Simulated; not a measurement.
**KZnSe3: from a guess to a relaxed structure**

The task: take a trial cell of KZnSe3 to zero force and stress.

Computed with an electronic-structure code (DFT PBE, scalar-relativistic, plane waves, PAW, unless a step's input says otherwise).

## (1) Starting point

It takes space group Pm-3m (No. 221, cubic). Conventional cell: a = 5.123 Å, b = 5.123 Å, c = 5.123 Å, α = 90.00°, β = 90.00°, γ = 90.00°. Around K (site symmetry m-3m) lie 12 Se at 3.62 Å. Zn (site symmetry m-3m) has 6 Se at 2.56 Å as nearest neighbours. Se (site symmetry 4/mmm) has 2 Zn at 2.56 Å and 4 K at 3.62 Å as nearest neighbours.

As a file:

```cif
data_structure
_symmetry_space_group_name_H-M 'P 1'
_symmetry_Int_Tables_number 1
_cell_length_a 5.1231
_cell_length_b 5.1231
_cell_length_c 5.1231
_cell_angle_alpha 90.000
_cell_angle_beta 90.000
_cell_angle_gamma 90.000
_cell_volume 134.46
loop_
_atom_site_label
_atom_site_type_symbol
_atom_site_fract_x
_atom_site_fract_y
_atom_site_fract_z
_atom_site_occupancy
K1 K 0.50000 0.50000 0.50000 1
Zn1 Zn 0.00000 0.00000 0.00000 1
Se1 Se 0.50000 0.00000 0.00000 1
Se2 Se 0.00000 0.50000 0.00000 1
Se3 Se 0.00000 0.00000 0.50000 1
```

The cell is invented: perovskite family, tilts a0a0a0 (Pm-3m, No. 221). The dimensions are guesses.

## (2) A first look at the guess

File input.yaml:

```yaml
crystal:
  lattice:
    - [5.12309076, 0.0, 0.0]
    - [0.0, 5.12309076, 0.0]
    - [0.0, 0.0, 5.12309076]
  atoms:
    - { symbol: K, position: [0.5, 0.5, 0.5] }
    - { symbol: Zn, position: [0.0, 0.0, 0.0] }
    - { symbol: Se, position: [0.5, 0.0, 0.0] }
    - { symbol: Se, position: [0.0, 0.5, 0.0] }
    - { symbol: Se, position: [0.0, 0.0, 0.5] }
basis:
  ecutwfc: 420
kpoints:
  mp_grid: { grid: [4, 4, 4] }
hamiltonian:
  xc: pbe
scf:
  occupations: { method: gaussian, width: 0.1 }
  lower_state_search: "off"
output:
  forces: true
  stress: true
  eigenvalues: true
```

On the command line:

```bash
$ dft run input.yaml --threads 1 --pin off --max-ram 2048MiB --backend cpu --events-out ev --progress --plain --runs-dir out
```

Log, cut to the lines that bear on the results:

```text
Warning: RAYON_NUM_THREADS=1 ignored (pool sized by the plan → 1); use --threads N
[...]
Pseudopotentials: kind: paw
Pseudopotential: K, paw, valence charge 9, recommended cutoff 420 eV (normal), K.paw
Pseudopotential: Zn, paw, valence charge 12, recommended cutoff 420 eV (normal), Zn.paw
Pseudopotential: Se, paw, valence charge 16, recommended cutoff 420 eV (normal), Se.paw
Functional definition: PBE
[...]
Crystal: 5 atoms, lattice volume = 134.461 Å³
Basis set: ecut = 420 eV, 2601 PW (Γ), exchange–correlation on 72×72×72 points (8 copies of the dense FFT grid, shifted against one another)
Bands: 42, of which v1, the nominal top of the filled ones, is band 35 counted from 1 (34 counted from 0)
Symmetry: 48 space group operations
Space group: Pm-3m (ITA 221), of the structure as read, at distance tolerance 5.1e-5 Å
k-points: 10 of 64
[...]
SCF iter   1: F=—  HF=-21265.108923 eV  |F-HF|=—  |Δ(HF+E_count)|=         —  Δρ=1.85e-3  dr2=3.33e-3  ethr=1.77e-3  ⟨swp⟩=8.1  Hψ=1689  notcnv=0  defer=8
[...]
SCF iter   7: F=-21265.108141 eV  HF=-21265.108141 eV  |F-HF|=1.38e-10  |Δ(HF+E_count)|=  1.24e-10  Δρ=1.93e-6  dr2=7.80e-9  ethr=1.45e-10  ⟨swp⟩=8.8  Hψ=1735  notcnv=0
[...]
SCF converged after 7 iterations
Free energy (F): -21265.108141 eV
[...]
E sigma→0 (E₀):  -21265.091118 eV
Entropy (-TS):   -0.034046 eV (-6.809 meV/atom)
Fermi energy:    5.715998 eV
[...]
--- Forces (eV/Å), atoms counted from 1 ---
  atom   1  K      0.00000000     0.00000000     0.00000000
  atom   2  Zn     0.00000000    -0.00000000     0.00000000
  atom   3  Se     0.00000000    -0.00000000     0.00000000
  atom   4  Se     0.00000000     0.00000000     0.00000000
  atom   5  Se     0.00000000    -0.00000000     0.00000000
[...]
--- Stress (GPa, compression-positive) ---
       -0.533643       0.000000       0.000000
        0.000000      -0.533643       0.000000
        0.000000       0.000000      -0.533643
  P = ⅓ Tr σ = -0.5336 GPa (-5.336 kbar)
--- Band table (eV; the first three rows and the last of 10) ---
[...]
```

Wall time 2.6 s (1 thread of Intel Xeon Platinum 8488C (Sapphire Rapids), shared host); peak memory 0.46 GiB.

Read-out: pressure -0.5 GPa, largest force 0.00 eV/Å, gap on this mesh none (metal). The relaxation goes to the converged mesh at once.

## (3) Relaxation on the finer mesh

input.yaml: that of step 2 with these lines changed.

```diff
@@ -14,3 +14,3 @@
 kpoints:
-  mp_grid: { grid: [4, 4, 4] }
+  mp_grid: { grid: [8, 8, 8] }
 hamiltonian:
@@ -19,3 +19,2 @@
   occupations: { method: gaussian, width: 0.1 }
-  lower_state_search: "off"
 output:
@@ -24 +23,10 @@
   eigenvalues: true
+  write_density: true
+  write_potential: true
+  elf: true
+  volumetric_format: npy
+relax:
+  adjacent_minimum: "off"
+  f_tol: 0.01
+  max_steps: 80
+  cell: { stress_tol: 0.05 }
```

On the command line:

```bash
$ dft run input.yaml --threads 1 --pin off --max-ram 2048MiB --backend cpu --events-out ev --progress --plain --runs-dir out
```

Log:

```text
Warning: RAYON_NUM_THREADS=1 ignored (pool sized by the plan → 1); use --threads N
Engine: dft, x86_64-unknown-linux-gnu
[... 5 set-up lines as earlier in the session ...]
  parameter kappa = 0.804
  parameter beta = 0.06672455060314922
  exchange = pbe_x(kappa = kappa, mu = beta*pi^2/3)
  correlation = pbe_c(beta = beta)
Crystal: 5 atoms, lattice volume = 134.461 Å³
Basis set: ecut = 420 eV, 2601 PW (Γ), exchange–correlation on 72×72×72 points (8 copies of the dense FFT grid, shifted against one another)
Bands: 42, of which v1, the nominal top of the filled ones, is band 35 counted from 1 (34 counted from 0)
[... 2 set-up lines as earlier in the session ...]
k-points: 35 of 512
Non-local potential: K, projectors of the file, l = 0: 3, l = 1: 2, l = 2: 2
Non-local potential: Zn, projectors of the file, l = 0: 2, l = 1: 2, l = 2: 3, l = 3: 1
Non-local potential: Se, projectors of the file, l = 0: 2, l = 1: 2, l = 2: 3, l = 3: 1
PAW form: soft (Blöchl's): semilocal exchange-correlation on the pseudo side does not see the compensation charge
PAW one-centre angular grid: K, 110 points (default); XC on 64 Gauss nodes
PAW one-centre angular grid: Zn, 590 points (default); XC on 64 Gauss nodes
PAW one-centre angular grid: Se, 590 points (default); XC on 64 Gauss nodes
Initial density: superposition of atomic densities (neutral atoms: chi_scale 0, normalization atom), corrected by the library's trained network
Initial wavefunctions: pseudopotential atomic-orbital guess
Functional: x = pbe(κ = 0.804, μ = 0.2195149727645171), c = pbe(β = 0.06672455060314922)
SCF iter   1: F=—  HF=-21265.120360 eV  |F-HF|=—  |Δ(HF+E_count)|=         —  Δρ=1.16e-3  dr2=3.11e-3  ethr=1.77e-3  ⟨swp⟩=8.3  Hψ=6005  notcnv=0  defer=24
preconditioner: auto → LDOS  [metal: Δε(μ)=0.012 eV  Ē_g=11.430 eV  σ=0.100 eV  W_gap=0.07  n_scr=26 (ndim 8)  ℏωp=19.5 eV  f_vac=0.047  D(μ)=6.37/eV (n_scr^D=56)  β→1.0]
SCF iter   2: F=—  HF=-21265.119759 eV  |F-HF|=—  |Δ(HF+E_count)|=   6.02e-4  Δρ=7.98e-4  dr2=5.19e-4  ethr=4.50e-6  ⟨swp⟩=2.0  Hψ=2404  notcnv=0  defer=31
SCF iter   3: F=—  HF=-21265.119724 eV  |F-HF|=—  |Δ(HF+E_count)|=   3.43e-5  Δρ=4.89e-4  dr2=1.72e-4  ethr=7.51e-7  ⟨swp⟩=2.0  Hψ=2046  notcnv=0  defer=31
SCF iter   4: F=—  HF=-21265.119639 eV  |F-HF|=—  |Δ(HF+E_count)|=   8.54e-5  Δρ=1.05e-4  dr2=1.49e-5  ethr=2.49e-7  ⟨swp⟩=2.0  Hψ=1766  notcnv=0  defer=31
SCF iter   5: F=—  HF=-21265.119571 eV  |F-HF|=—  |Δ(HF+E_count)|=   6.82e-5  Δρ=4.00e-5  dr2=2.61e-6  ethr=2.17e-8  ⟨swp⟩=2.0  Hψ=1848  notcnv=0  defer=31
SCF iter   6: F=—  HF=-21265.119571 eV  |F-HF|=—  |Δ(HF+E_count)|=   3.42e-7  Δρ=9.39e-6  dr2=1.53e-7  ethr=3.78e-9  ⟨swp⟩=2.0  Hψ=1916  notcnv=0  defer=31
SCF iter   7: F=-21265.119571 eV  HF=-21265.119571 eV  |F-HF|=2.72e-9  |Δ(HF+E_count)|=   4.74e-8  Δρ=1.51e-6  dr2=3.29e-9  ethr=1.45e-10  ⟨swp⟩=11.9  Hψ=9976  notcnv=0
SCF 1 converged in 7 iterations: F = -21265.119571 eV  dr2 = 3.29e-9
relax step   1: F+E_penalty+E_count = -21265.11957105 eV  Δ(F+E_penalty+E_count) = +0.000e0 eV  max|allowed force component| = 9.088e-29 eV/Å  Δτ_max = 0.0000 Å  P = -0.647 GPa  Ω = 134.461 Å³  (7 SCF iters, dr2 threshold 1.00e-7 eV, accepted)
Crystal: 5 atoms, lattice volume = 132.630 Å³
Basis set: ecut = 420 eV, 2553 PW (Γ), exchange–correlation on 72×72×72 points (8 copies of the dense FFT grid, shifted against one another)
Initial density: handed on by an earlier stage of this run
Initial wavefunctions: those handed on with the density
iter 1 solved again at ethr=3.88e-7 eV; its pass at ethr=3.10e-3 eV (dr2=2.67e-4 eV) is discarded
SCF iter   1: F=—  HF=-21265.124722 eV  |F-HF|=—  |Δ(HF+E_count)|=         —  Δρ=3.24e-4  dr2=3.25e-4  ethr=3.88e-7  ⟨swp⟩=2.1  Hψ=6559  notcnv=0
preconditioner: auto → LDOS  [metal: Δε(μ)=0.012 eV  Ē_g=11.480 eV  σ=0.100 eV  W_gap=0.07  n_scr=26 (ndim 8)  ℏωp=19.6 eV  f_vac=0.046  D(μ)=6.23/eV (n_scr^D=56)  β→1.0]
SCF iter   2: F=—  HF=-21265.124512 eV  |F-HF|=—  |Δ(HF+E_count)|=   2.10e-4  Δρ=1.39e-4  dr2=2.04e-5  ethr=3.88e-7  ⟨swp⟩=2.0  Hψ=2158  notcnv=0
SCF iter   3: F=—  HF=-21265.124510 eV  |F-HF|=—  |Δ(HF+E_count)|=   1.99e-6  Δρ=8.52e-5  dr2=6.93e-6  ethr=2.96e-8  ⟨swp⟩=2.0  Hψ=2043  notcnv=0
SCF iter   4: F=—  HF=-21265.124508 eV  |F-HF|=—  |Δ(HF+E_count)|=   1.93e-6  Δρ=4.43e-5  dr2=1.35e-6  ethr=1.01e-8  ⟨swp⟩=2.0  Hψ=2115  notcnv=0
SCF iter   5: F=-21265.124508 eV  HF=-21265.124508 eV  |F-HF|=3.27e-8  |Δ(HF+E_count)|=   6.48e-7  Δρ=6.08e-6  dr2=6.71e-8  ethr=7.25e-10  ⟨swp⟩=10.0  Hψ=11269  notcnv=0
SCF 2 converged in 5 iterations: F = -21265.124508 eV  dr2 = 6.71e-8
relax step   2: F+E_penalty+E_count = -21265.12450759 eV  Δ(F+E_penalty+E_count) = -4.937e-3 eV  max|allowed force component| = 4.880e-29 eV/Å  Δτ_max = 0.0000 Å  P = -0.165 GPa  Ω = 132.630 Å³  energy of the carried Pulay correction = +2.612e-4 eV  (5 SCF iters, dr2 threshold 5.00e-7 eV, accepted)
Crystal: 5 atoms, lattice volume = 132.017 Å³
iter 1 solved again at ethr=4.54e-8 eV; its pass at ethr=3.10e-3 eV (dr2=3.13e-5 eV) is discarded
SCF iter   1: F=—  HF=-21265.124972 eV  |F-HF|=—  |Δ(HF+E_count)|=         —  Δρ=1.11e-4  dr2=3.88e-5  ethr=4.54e-8  ⟨swp⟩=2.1  Hψ=6544  notcnv=0
preconditioner: auto → LDOS  [metal: Δε(μ)=0.012 eV  Ē_g=11.497 eV  σ=0.100 eV  W_gap=0.07  n_scr=26 (ndim 8)  ℏωp=19.7 eV  f_vac=0.046  D(μ)=6.19/eV (n_scr^D=56)  β→1.0]
SCF iter   2: F=—  HF=-21265.124902 eV  |F-HF|=—  |Δ(HF+E_count)|=   7.07e-5  Δρ=4.82e-5  dr2=2.45e-6  ethr=4.54e-8  ⟨swp⟩=2.0  Hψ=2158  notcnv=0
SCF iter   3: F=—  HF=-21265.124902 eV  |F-HF|=—  |Δ(HF+E_count)|=   7.34e-8  Δρ=3.48e-5  dr2=1.09e-6  ethr=3.55e-9  ⟨swp⟩=2.0  Hψ=2071  notcnv=0
SCF iter   4: F=—  HF=-21265.124901 eV  |F-HF|=—  |Δ(HF+E_count)|=   3.47e-7  Δρ=1.67e-5  dr2=1.92e-7  ethr=1.58e-9  ⟨swp⟩=2.0  Hψ=2110  notcnv=0
SCF iter   5: F=-21265.124901 eV  HF=-21265.124901 eV  |F-HF|=5.46e-9  |Δ(HF+E_count)|=   8.84e-8  Δρ=2.25e-6  dr2=8.32e-9  ethr=9.83e-11  ⟨swp⟩=8.6  Hψ=8697  notcnv=0
SCF 3 converged in 5 iterations: F = -21265.124901 eV  dr2 = 8.32e-9
relax step   3: F+E_penalty+E_count = -21265.12490118 eV  Δ(F+E_penalty+E_count) = -3.936e-4 eV  max|allowed force component| = 1.241e-29 eV/Å  Δτ_max = 0.0000 Å  P = +0.006 GPa  Ω = 132.017 Å³  energy of the carried Pulay correction = +3.495e-4 eV  (5 SCF iters, dr2 threshold 6.78e-8 eV, accepted)
Initial wavefunctions: pseudopotential atomic-orbital guess (no wavefunctions were taken with the density)
iter 1 solved again at ethr=4.03e-7 eV; its pass at ethr=3.10e-3 eV (dr2=2.78e-4 eV) is discarded
SCF iter   1: F=—  HF=-21265.124590 eV  |F-HF|=—  |Δ(HF+E_count)|=         —  Δρ=1.69e-5  dr2=1.17e-7  ethr=4.03e-7  ⟨swp⟩=2.2  Hψ=9027  notcnv=0
eigensolver tolerance schedule: the retry pair's looser diagonalisation over-reported the residual by 2368.38 of it (diagonalisation noise at 0.44 of the residual, at the tolerance the schedule requests for it); recorded, not acted on — ethr = c·dr2/N_el stays at c = 1.0e-1
preconditioner: auto → LDOS  [metal: Δε(μ)=0.012 eV  Ē_g=11.497 eV  σ=0.100 eV  W_gap=0.07  n_scr=26 (ndim 8)  ℏωp=19.7 eV  f_vac=0.045  D(μ)=6.19/eV (n_scr^D=56)  β→1.0]
SCF iter   2: F=—  HF=-21265.124538 eV  |F-HF|=—  |Δ(HF+E_count)|=   5.26e-5  Δρ=3.97e-5  dr2=1.38e-6  ethr=1.70e-10  ⟨swp⟩=3.0  Hψ=2915  notcnv=0
SCF iter   3: F=—  HF=-21265.124537 eV  |F-HF|=—  |Δ(HF+E_count)|=   5.91e-7  Δρ=1.51e-5  dr2=1.44e-7  ethr=1.70e-10  ⟨swp⟩=3.0  Hψ=2870  notcnv=0
SCF iter   4: F=—  HF=-21265.124537 eV  |F-HF|=—  |Δ(HF+E_count)|=   7.57e-8  Δρ=2.69e-6  dr2=1.00e-8  ethr=1.70e-10  ⟨swp⟩=2.0  Hψ=1850  notcnv=0
SCF iter   5: F=—  HF=-21265.124537 eV  |F-HF|=—  |Δ(HF+E_count)|=  3.13e-10  Δρ=8.14e-7  dr2=1.12e-9  ethr=1.45e-11  ⟨swp⟩=2.0  Hψ=2676  notcnv=0
SCF iter   6: F=—  HF=-21265.124537 eV  |F-HF|=—  |Δ(HF+E_count)|=  6.18e-10  Δρ=1.70e-7  dr2=5.16e-11  ethr=1.62e-12  ⟨swp⟩=2.0  Hψ=2680  notcnv=0
SCF iter   7: F=-21265.124537 eV  HF=-21265.124537 eV  |F-HF|=0.00e0  |Δ(HF+E_count)|=  7.28e-12  Δρ=3.32e-8  dr2=7.60e-13  ethr=1.00e-12  ⟨swp⟩=5.2  Hψ=5894  notcnv=0
SCF 4 converged in 7 iterations: F = -21265.124537 eV  dr2 = 7.60e-13
relax step   4: F+E_penalty+E_count = -21265.12453722 eV  Δ(F+E_penalty+E_count) = +3.640e-4 eV  max|allowed force component| = 3.576e-30 eV/Å  Δτ_max = 0.0000 Å  P = +0.006 GPa  Ω = 132.017 Å³  stress off target by 6.46e-3 GPa  SCF on the basis re-selected at this cell (its energy is not comparable with the rows above)  (7 SCF iters)
basis re-selected at this cell: Δ(F+E_penalty+E_count) = +3.640e-4 eV, ΔP = +0.001 GPa vs the last step (what re-selecting the basis moved, of the pressure what is left beyond the Pulay correction that the steps carried, after the strain that the cell walked since its last selection, with what the two solves' SCF thresholds leave and, on support functions, any second-order correction that the steps lacked; it is no measure of the basis error at this ecutwfc). This SCF's stress stands 6.46e-3 GPa from its target on what of the cell is left free (relax.cell.stress_tol is 5.00e-2 GPa) and its largest allowed force component is 3.58e-30 eV/Å (relax.f_tol is 1.00e-2 eV/Å): within both
SCF converged after 7 iterations
Free energy (F): -21265.124537 eV
Harris-Foulkes:  -21265.124537 eV  (|F-HF|=0.00e0)
Internal energy: -21265.093602 eV  (E = F + TS)
E sigma→0 (E₀):  -21265.109070 eV
Entropy (-TS):   -0.030935 eV (-6.187 meV/atom)
Fermi energy:    5.897040 eV
--- Per-component energies (eV) ---
  E_band       = -1309.300174
  E_kinetic    = 736.954033
  E_local      = -10499.331256  (includes V_loc(G=0)·N_el)
  E_nonlocal   = -1159.910831
  E_hartree    = 4945.492675
  E_xc         = -582.606906
  E_vxc        = -508.176651  (∫ρ·V_xc dr)
  E_paw        = -8343.855917  (= ΣΔE_a)
  E_vpaw       = 230.181310  (= ΣTr[D̂ρ^β])
  E_aug_tail   = -0.002127  (compensation charges beyond the density's cutoff)
  E_ewald      = -6361.833274
  E_smearing   = -0.030935  (= −TS)
  E_closure    = -0.000000  (closes the sum)
  Σ components = -21265.124537   (vs F -21265.124537, Δ=0.00e0)
--- Forces (eV/Å), atoms counted from 1 ---
  atom   1  K     -0.00000000    -0.00000000     0.00000000
  atom   2  Zn    -0.00000000     0.00000000    -0.00000000
  atom   3  Se     0.00000000     0.00000000    -0.00000000
  atom   4  Se    -0.00000000     0.00000000    -0.00000000
  atom   5  Se     0.00000000     0.00000000    -0.00000000
  max |Σ_I F_I| component: 1.79e-29 eV/Å
--- Stress (GPa, compression-positive) ---
        0.006460      -0.000000       0.000000
       -0.000000       0.006460      -0.000000
        0.000000      -0.000000       0.006460
  P = ⅓ Tr σ = 0.0065 GPa (0.065 kbar)
--- Band table (eV; the first three rows and the last of 35) ---
  k-point 0: bands = ["-41.2138", "-41.2128", "-41.2128", "-41.1831", "-41.1831", "-41.1831", "-41.1812", "-41.1812", "-41.1812", "-41.1103", "-41.1103", "-41.1103", "-41.1088", "-41.1088", "-41.1079", "-23.3484", "-7.2097", "-6.8502", "-6.8502", "-6.8502", "-5.6810", "-5.6810", "-0.7943", "-0.7943", "-0.7943", "-0.5455", "-0.5455", "2.1170", "2.1170", "2.1170", "5.3767", "5.3767", "5.3767", "5.9511", "5.9511", "5.9511", "5.9649", "10.0503", "11.0396", "11.0396", "11.7832", "11.7832"]
  k-point 1: bands = ["-41.2138", "-41.2128", "-41.2128", "-41.1831", "-41.1830", "-41.1830", "-41.1813", "-41.1813", "-41.1812", "-41.1103", "-41.1103", "-41.1103", "-41.1088", "-41.1088", "-41.1080", "-23.3483", "-7.2010", "-6.8495", "-6.8495", "-6.8196", "-5.7159", "-5.6781", "-0.7993", "-0.7993", "-0.7942", "-0.6549", "-0.5451", "2.1589", "2.1589", "2.2012", "5.2885", "5.3152", "5.3152", "5.3486", "5.8855", "5.8855", "6.6629", "10.3510", "11.1786", "11.3020", "11.8590", "12.0212"]
  k-point 2: bands = ["-41.2137", "-41.2129", "-41.2128", "-41.1831", "-41.1828", "-41.1828", "-41.1815", "-41.1815", "-41.1812", "-41.1103", "-41.1103", "-41.1103", "-41.1088", "-41.1087", "-41.1081", "-23.3481", "-7.1893", "-6.8479", "-6.8479", "-6.7170", "-5.8214", "-5.6711", "-0.8874", "-0.8112", "-0.8112", "-0.7940", "-0.5442", "2.2675", "2.2675", "2.4041", "4.7398", "5.0934", "5.1349", "5.1349", "5.7669", "5.7669", "7.6467", "11.0063", "11.6039", "11.9829", "12.0839", "12.6614"]
  k-point 34: bands = ["-41.2131", "-41.2131", "-41.2131", "-41.1823", "-41.1823", "-41.1823", "-41.1820", "-41.1820", "-41.1820", "-41.1105", "-41.1101", "-41.1101", "-41.1085", "-41.1085", "-41.1085", "-23.3467", "-6.8693", "-6.8693", "-6.8693", "-6.0414", "-6.0414", "-6.0414", "-1.1800", "-1.1800", "-0.8725", "-0.8725", "-0.8725", "-0.7674", "3.3604", "3.3604", "3.3604", "6.4336", "6.4336", "6.6627", "6.6627", "6.6627", "10.2935", "10.8200", "10.8200", "10.8200", "13.1686", "13.1686"]
--- Relaxed structure (3 steps of the walk, 3 accepted, 1 SCFs on fresh bases) ---
  F+E_penalty+E_count = -21265.12453722 eV   max|allowed force component| = 3.576e-30 eV/Å   (the final SCF, on the basis selected at the relaxed cell)
  cell:  # Å, volume = 132.0171 Å³
    - [5.091863764202803, 2.8888949165808538e-34, -1.2839532962581572e-34]
    - [2.8888949165808538e-34, 5.091863764202803, 1.2839532962581572e-34]
    - [1.2839532962581572e-34, 1.2839532962581572e-34, 5.091863764202803]
  atoms:
    - { symbol: K, position: [0.5, 0.5, 0.5] }
    - { symbol: Zn, position: [2.9072017136367825e-34, -1.8796562803697817e-34, 5.012416747660713e-36] }
    - { symbol: Se, position: [0.5, 2.1929323270966843e-34, 2.3808979551376992e-35] }
    - { symbol: Se, position: [-1.917249405976407e-34, 0.5, -1.378414605603277e-35] }
    - { symbol: Se, position: [-1.0400764751379475e-34, -5.638968841095281e-35, 0.5] }
```

Wall time 36 s (1 thread of Intel Xeon Platinum 8488C (Sapphire Rapids), shared host); peak memory 0.56 GiB.

Relaxation path:

```csv
step,energy from step 1 (eV/cell),largest force component (eV/Å),pressure (GPa),volume (Å³)
1,0.0000,0.0000,-0.65,134.46
2,-0.0049,0.0000,-0.16,132.63
3,-0.0053,0.0000,0.01,132.02
4,-0.0050,0.0000,0.01,132.02
```

Step 1 is the start. Step 4 repeats the geometry before it on a plane-wave basis chosen anew for that cell, so its energy need not be comparable with the rows above.

|  | before | after | change |
| --- | --- | --- | --- |
| a (Å) | 5.123 | 5.092 | -0.6 % |
| b (Å) | 5.123 | 5.092 | -0.6 % |
| c (Å) | 5.123 | 5.092 | -0.6 % |
| volume (Å³/atom) | 26.89 | 26.40 | -1.8 % |
| shortest distance (Å) | 2.562 | 2.546 | -0.6 % |
| space group (0.01 Å) | Pm-3m | Pm-3m | same |

The run keeps the 48 symmetry operations of the start, so it could not have lowered the symmetry.

Density in a lattice plane of the grid's cell (edges 5.09 and 5.09 Å, at 0.000 of the third edge), which holds Zn and Se.

Ten even steps from '0' (0.02 e/Å³) to '9' (45.91 e/Å³):
```
531000000013531000000013
100000000001110000000000
000000000000000000000000
000000000000000000000000
000000000000000000000000
000000000000000000000000
000000000000000000000000
110000000000000000000001
531000000000000000000013
962000000000000000000026
531000000000000000000013
110000000000000000000001
000000000000000000000000
000000000000000000000000
000000000000000000000000
000000000000000000000000
000000000000000000000000
100000000001110000000000
531000000013531000000013
961000000026962000000016
```
Columns run along the first of these edges and rows up along the second, over one cell in 24 and 20 even steps from the bottom left corner. Atoms in the plane (fractional): Zn at (0.00, 0.00), Se at (0.50, 0.00), Se at (1.00, 0.50).

ELF in the same plane.

Values, 12 rows by 12 columns:
```
0.02 0.08 0.18 0.42 0.73 0.68 0.50 0.68 0.73 0.42 0.18 0.08
0.18 0.18 0.17 0.29 0.64 0.79 0.81 0.79 0.64 0.29 0.17 0.18
0.46 0.42 0.29 0.16 0.32 0.65 0.75 0.65 0.32 0.16 0.29 0.42
0.74 0.73 0.64 0.32 0.12 0.22 0.36 0.22 0.12 0.32 0.64 0.73
0.44 0.68 0.79 0.65 0.22 0.06 0.05 0.06 0.22 0.65 0.79 0.68
0.11 0.50 0.81 0.75 0.36 0.05 0.02 0.05 0.36 0.75 0.81 0.50
0.44 0.68 0.79 0.65 0.22 0.06 0.05 0.06 0.22 0.65 0.79 0.68
0.74 0.73 0.64 0.32 0.12 0.22 0.36 0.22 0.12 0.32 0.64 0.73
0.46 0.42 0.29 0.16 0.32 0.65 0.75 0.65 0.32 0.16 0.29 0.42
0.18 0.18 0.17 0.29 0.64 0.79 0.81 0.79 0.64 0.29 0.17 0.18
0.02 0.08 0.18 0.42 0.73 0.68 0.50 0.68 0.73 0.42 0.18 0.08
0.00 0.02 0.18 0.46 0.74 0.44 0.11 0.44 0.74 0.46 0.18 0.02
```
Columns run along the first of these edges and rows up along the second, over one cell in 12 and 12 even steps from the bottom left corner. Atoms in the plane (fractional): Zn at (0.00, 0.00), Se at (0.50, 0.00), Se at (1.00, 0.50).

Both are smooth fields of the valence electrons: close to the nuclei they are not physical.

Maxima of ELF outside the ion cores: 0.82 beside Se, off the lines to its neighbours, 0.9 Å from Se.

[end of part 1 of 2]
